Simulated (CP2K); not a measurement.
# GFN1-xTB run of CH6NPSi (SMILES C1NP[SiH2]1), part 2 of 2

CP2K 2026.2. The steps go on from the part before.

### 3 The triplet at the same level

The input, molecule.xyz:

```xyz
10

C     -0.518900     0.753700    -0.280300
N      0.388700     0.867200     0.865200
P      0.973900    -0.716000     1.275900
Si     0.382300    -0.797300    -0.907400
H     -0.525900     1.647300    -0.910700
H     -1.554200     0.512400     0.003600
H      0.126500     1.500500     1.609100
H     -0.253100    -1.393600     1.631500
H      1.493100    -0.499900    -1.848100
H     -0.429200    -1.925500    -1.435800
```

The input, molecule.inp:

```
&GLOBAL
   PROJECT molecule
   RUN_TYPE ENERGY
   PRINT_LEVEL MEDIUM
&END
&FORCE_EVAL
   METHOD Quickstep
   &DFT
      MULTIPLICITY 3
      UKS T
      &QS
         METHOD XTB
         EPS_DEFAULT 1.0E-10
         &XTB
            GFN_TYPE 1
            CHECK_ATOMIC_CHARGES F
         &END
      &END
      &POISSON
         PERIODIC NONE
         POISSON_SOLVER ANALYTIC
      &END
      &SCF
         SCF_GUESS ATOMIC
         EPS_SCF 1.0E-07
         MAX_SCF 40
         &OT
            MINIMIZER CG
            PRECONDITIONER FULL_ALL
         &END
         &OUTER_SCF
            EPS_SCF 1.0E-07
            MAX_SCF 10
         &END
      &END
      &PRINT
         &MOMENTS
            PERIODIC F
            REFERENCE COM
            MAX_MOMENT 1
         &END
         &MO_CUBES
            NLUMO 3
            NHOMO -1
            WRITE_CUBE F
         &END
         &HIRSHFELD OFF
         &END
      &END
   &END
   &SUBSYS
      &CELL
         ABC 11 11.6 11.5
         PERIODIC NONE
      &END
      &TOPOLOGY
         COORD_FILE_NAME molecule.xyz
         COORD_FILE_FORMAT XYZ
         &CENTER_COORDINATES
         &END
      &END
   &END
&END
```

Command:

```console
$ OMP_NUM_THREADS=1 cp2k.psmp -i molecule.inp > molecule.out 2>&1
```

The program printed:

```text
CP2K| version string:                                       CP2K version 2026.2
 CP2K| Input file name                                              molecule.inp

 GLOBAL| Basis set file name                                           BASIS_SET
 GLOBAL| Potential file name                                           POTENTIAL
 GLOBAL| Coordinate file name                                       molecule.xyz
 GLOBAL| Method name                                                        CP2K
 GLOBAL| Project name                                                   molecule
 GLOBAL| Run type                                                         ENERGY
 GLOBAL| FFT library                                                       FFTW3
 GLOBAL| Diagonalization library                                       ScaLAPACK
 GLOBAL| Global print level                                               MEDIUM
 GLOBAL| Total number of message passing processes                             1
 GLOBAL| Number of threads for this process                                    1
 GLOBAL| CPU model name                                 Intel(R) Xeon(R) 6975P-C

 CELL| Volume [angstrom^3]:                                          1467.400000
 CELL| Vector a [angstrom]:      11.000     0.000     0.000   |a| =    11.000000
 CELL| Vector b [angstrom]:       0.000    11.600     0.000   |b| =    11.600000
 CELL| Vector c [angstrom]:       0.000     0.000    11.500   |c| =    11.500000
 CELL| Angle (b,c), alpha [degree]:                                    90.000000
 CELL| Angle (a,c), beta  [degree]:                                    90.000000
 CELL| Angle (a,b), gamma [degree]:                                    90.000000
 CELL| Numerically orthorhombic:                                             YES
 CELL| Periodicity                                                          NONE

 GENERATE|  Preliminary Number of Bonds generated:                             0
 GENERATE|  Achieved consistency in connectivity generation.

 xTB| Parameter file                                             xTB1_parameters
 xTB| Basis expansion STO-NG                                                   6
 xTB| Basis expansion STO-NG for Hydrogen                                      4
 xTB| Repulsive pair potential accuracy                               0.1000E-09
 xTB| Repulsive enhancement factor                                      0.000000
 xTB| Halogen interaction potential                                            T
 xTB| Halogen interaction potential cutoff radius                         20.000
 xTB| Nonbonded interactions                                                   F
 xTB| vdW potential type:                                              DFTD3(BJ)
 xTB| D3 Dispersion: Parameter                                         dftd3.dat
 xTB| Huckel constants ks kp kd                        1.850     2.250     2.000
 xTB| Huckel constants ksp k2sh                                  2.080     2.850
 xTB| Mataga-Nishimoto exponent                                            2.000
 xTB| Repulsion potential exponent                                         1.500
 xTB| Coordination number scaling kcn(s) kcn(p) kc     0.006    -0.003    -0.005
 xTB| Electronegativity scaling                                           -0.007
 xTB| Halogen potential scaling kxr kx2                          1.300     0.440
 xTB| SCC mixer:                                                       AUTO
 xTB| tblite accuracy:                                                 1.000E+00
 xTB| tblite SCC mixer damping:                                            0.400
 xTB| tblite SCC mixer iterations:                                           250
 xTB| tblite SCC mixer memory:                                               250
 xTB| tblite SCC mixer solver:                                         GVD
 xTB| tblite SCC mixer omega0:                                         1.000E-02
 xTB| tblite SCC mixer min weight:                                     1.000E+00
 xTB| tblite SCC mixer max weight:                                     1.000E+05
 xTB| tblite SCC mixer weight factor:                                  1.000E-02

 vdW POTENTIAL|                                                   Pair Potential
 vdW POTENTIAL|          DFT-D3 (Version 3.1)
 vdW POTENTIAL|          Potential Form: S. Grimme et al, JCP 132: 154104 (2010)
 vdW POTENTIAL|          BJ Damping: S. Grimme et al, JCC 32: 1456 (2011)
 vdW POTENTIAL|          Cutoff Radius [Bohr]:                             15.00
 vdW POTENTIAL|          s6 Scaling Factor:                               1.0000
 vdW POTENTIAL|          a1 Damping Factor:                               0.6300
 vdW POTENTIAL|          s8 Scaling Factor:                               2.4000
 vdW POTENTIAL|          a2 Damping Factor:                               5.0000
 vdW POTENTIAL|          Cutoff for CN calculation:                   0.1000E-05

 ATOMIC KIND INFORMATION

  1. Atomic kind: C                                     Number of atoms:       1

     Orbital Basis Set                                             Carbon_STO-6G

       Number of orbital shell sets:                                           2
       Number of orbital shells:                                               2
       Number of primitive Cartesian functions:                               12
       Number of Cartesian basis functions:                                    4
       Number of spherical basis functions:                                    4
       Norm type:                                                              2

[... 129 lines left out ...]
 Spin 2

 Number of electrons:                                                         11
 Number of occupied orbitals:                                                 11
 Number of molecular orbitals:                                                11

 Number of orbital functions:                                                 38
 Number of independent orbital functions:                                     38

 SCF WAVEFUNCTION OPTIMIZATION

  ----------------------------------- OT ---------------------------------------
  Minimizer      : CG                  : conjugate gradient
  Preconditioner : FULL_ALL            : diagonalization, state selective
  Precond_solver : DEFAULT
  Line search    : 2PNT                : 2 energies, one gradient
  stepsize       :    0.15000000                  energy_gap     :    0.08000000
  eps_taylor     :   0.10000E-15                  max_taylor     :             4
  ----------------------------------- OT ---------------------------------------

  Step     Update method      Time    Convergence         Total energy    Change
  ------------------------------------------------------------------------------
     1 OT CG       0.15E+00    0.0     0.02616423       -12.7914715650 -1.28E+01
     - OT LS       0.15E+00    0.0                      -12.8377124136
     2 OT CG       0.15E+00    0.0     0.00790015       -12.8377562761 -4.63E-02
[... 51 lines of this table left out ...]
    28 OT CG       0.18E+00    0.0     0.00000008       -12.8424386502 -8.47E-13

  *** SCF run converged in    28 steps ***

  Core Hamiltonian energy:                                    -12.96228930244536
  Repulsive potential energy:                                   0.10757325446258
  Electronic energy:                                            0.01586926695916
  DFTB3 3rd order energy:                                       0.00018128700785
  Dispersion energy:                                           -0.00377315620398
  Correction for halogen bonding:                               0.00000000000000

  Total energy:                                               -12.84243865021975

  outer SCF iter =    1 RMS gradient =   0.81E-07 energy =        -12.8424386502
  outer SCF loop converged in   1 iterations or   55 steps

 MULLIKEN POPULATION ANALYSIS

 # Atom  Element  Kind  Atomic population (alpha,beta)   Net charge  Spin moment
      1   C          1           2.046285     1.932229     0.021486     0.114056
      2   N          2           2.738823     2.660884    -0.399707     0.077938
      3   P          3           2.975320     1.928570     0.096110     1.046750
[... 6 lines of this table left out ...]
     10   H          5           0.539059     0.526203    -0.065261     0.012856
 # Total charge and spin        13.000000    11.000000    -0.000000

 TB_DIPOLE| Dipole type                                             non-periodic
 TB_DIPOLE| Ref. Point [Bohr]      11.25922738      10.73529388      11.52326370
 TB_DIPOLE| Moment [a.u.]          -0.20848000      -0.04656974       0.17771251
 TB_DIPOLE| Moment [Debye]         -0.52990324      -0.11836847       0.45170009
 TB_DIPOLE| Derivative [a.u.]       0.00000000       0.00000000       0.00000000

 -------------------------------------------------------------------------------
 ----                             MULTIGRID INFO                            ----
 -------------------------------------------------------------------------------
 total grid count     :          5852              cutoff [a.u.]            1.00

 PW_GRID| Information for grid number                                          2
 PW_GRID| Cutoff [a.u.]                                                      1.0
 PW_GRID| spherical cutoff:                                                   NO
 PW_GRID|   Bounds   1             -4       4                Points:           9
 PW_GRID|   Bounds   2             -4       4                Points:           9
 PW_GRID|   Bounds   3             -4       4                Points:           9
 PW_GRID| Volume element (a.u.^3)   13.58         Volume (a.u.^3)      9902.5062
 PW_GRID| Grid span                                                    FULLSPACE

 POISSON| Solver                                                        ANALYTIC
 POISSON| Periodicity                                                       NONE

  Eigenvalues of the occupied subspace spin            1
 ---------------------------------------------
      -0.76191642     -0.69595207     -0.62542345     -0.57944516
      -0.53865840     -0.52702167     -0.50087224     -0.46101600
      -0.45024016     -0.42466738     -0.39035334     -0.38220021
      -0.21997948
 Fermi Energy [eV] :   -5.985946

  Eigenvalues of the occupied subspace spin            2
 ---------------------------------------------
      -0.76191642     -0.69595207     -0.62542345     -0.57944516
      -0.53865840     -0.52702167     -0.50087224     -0.46101600
      -0.45024016     -0.42466738     -0.39035334
 Fermi Energy [eV] :  -10.622055

 ENERGY| Total FORCE_EVAL ( QS ) energy [hartree]            -12.842438650219746

 MEMORY| Estimated peak process memory [MiB]                                 218

 -------------------------------------------------------------------------------
 ----                             MULTIGRID INFO                            ----
 -------------------------------------------------------------------------------
 total grid count     :         15229              cutoff [a.u.]            1.00

 -------------------------------------------------------------------------------
 -                                                                             -
 -                                T I M I N G                                  -
 -                                                                             -
 -------------------------------------------------------------------------------
 SUBROUTINE                       CALLS  ASD         SELF TIME        TOTAL TIME
                                MAXIMUM       AVERAGE  MAXIMUM  AVERAGE  MAXIMUM
 CP2K                                 1  1.0    0.007    0.007    0.544    0.544
 qs_energies                          1  2.0    0.000    0.000    0.458    0.458
 scf_env_do_scf                       1  3.0    0.000    0.000    0.446    0.446
 scf_env_do_scf_inner_loop           55  4.0    0.003    0.003    0.438    0.438
 qs_scf_new_mos                      55  5.0    0.000    0.000    0.412    0.412
 qs_scf_loop_do_ot                   55  6.0    0.000    0.000    0.411    0.411
 ot_scf_mini                         55  7.0    0.001    0.001    0.387    0.387
 dbcsr_multiply_generic            1901 10.0    0.021    0.021    0.363    0.363
 ot_mini                             55  8.0    0.000    0.000    0.204    0.204
 make_m2s                          3802 11.0    0.012    0.012    0.186    0.186
 qs_ot_get_derivative                56  9.0    0.000    0.000    0.175    0.175
 qs_ot_get_p                        112  8.0    0.000    0.000    0.120    0.120
 make_images                       3802 12.0    0.026    0.026    0.117    0.117
 qs_ot_get_derivative_taylor         29 10.0    0.000    0.000    0.086    0.086
 qs_init_subsys                       1  2.0    0.005    0.005    0.077    0.077
 -------------------------------------------------------------------------------

 -------------------------------------------------------------------------------
```

Wall time 1.4 s (1 thread of Intel Xeon 6975P-C (Granite Rapids), shared host); peak memory 0.21 GiB.

### 4 What came out

This closing draws on all 2 parts.

Level: GFN1-xTB.

| quantity | value |
| --- | --- |
| singlet: total energy | -13.00311 Eh |
| singlet: dipole moment (from atomic charges alone) | 0.61 D |
| singlet: HOMO energy | -10.41 eV |
| singlet: dispersion energy | -9.91 kJ/mol |
| triplet: total energy | -12.84244 Eh |
| triplet: dipole moment (from atomic charges alone) | 0.71 D |
| triplet: HOMO energy (highest over α and β) | -5.99 eV |
| triplet: dispersion energy | -9.91 kJ/mol |
| vertical energy of the triplet above the singlet | 4.372 eV |

In words: The method runs without spin polarisation, so open shells lack the exchange term that lowers high spin: such gaps come out too high and can have the wrong sign. At this shape the triplet lies 4.37 eV (422 kJ/mol) above the singlet. The dipole (singlet) comes from point charges on the atoms alone, without atomic dipoles, so it is partial. The dipole (triplet) comes from point charges on the atoms alone, without atomic dipoles, so it is partial.
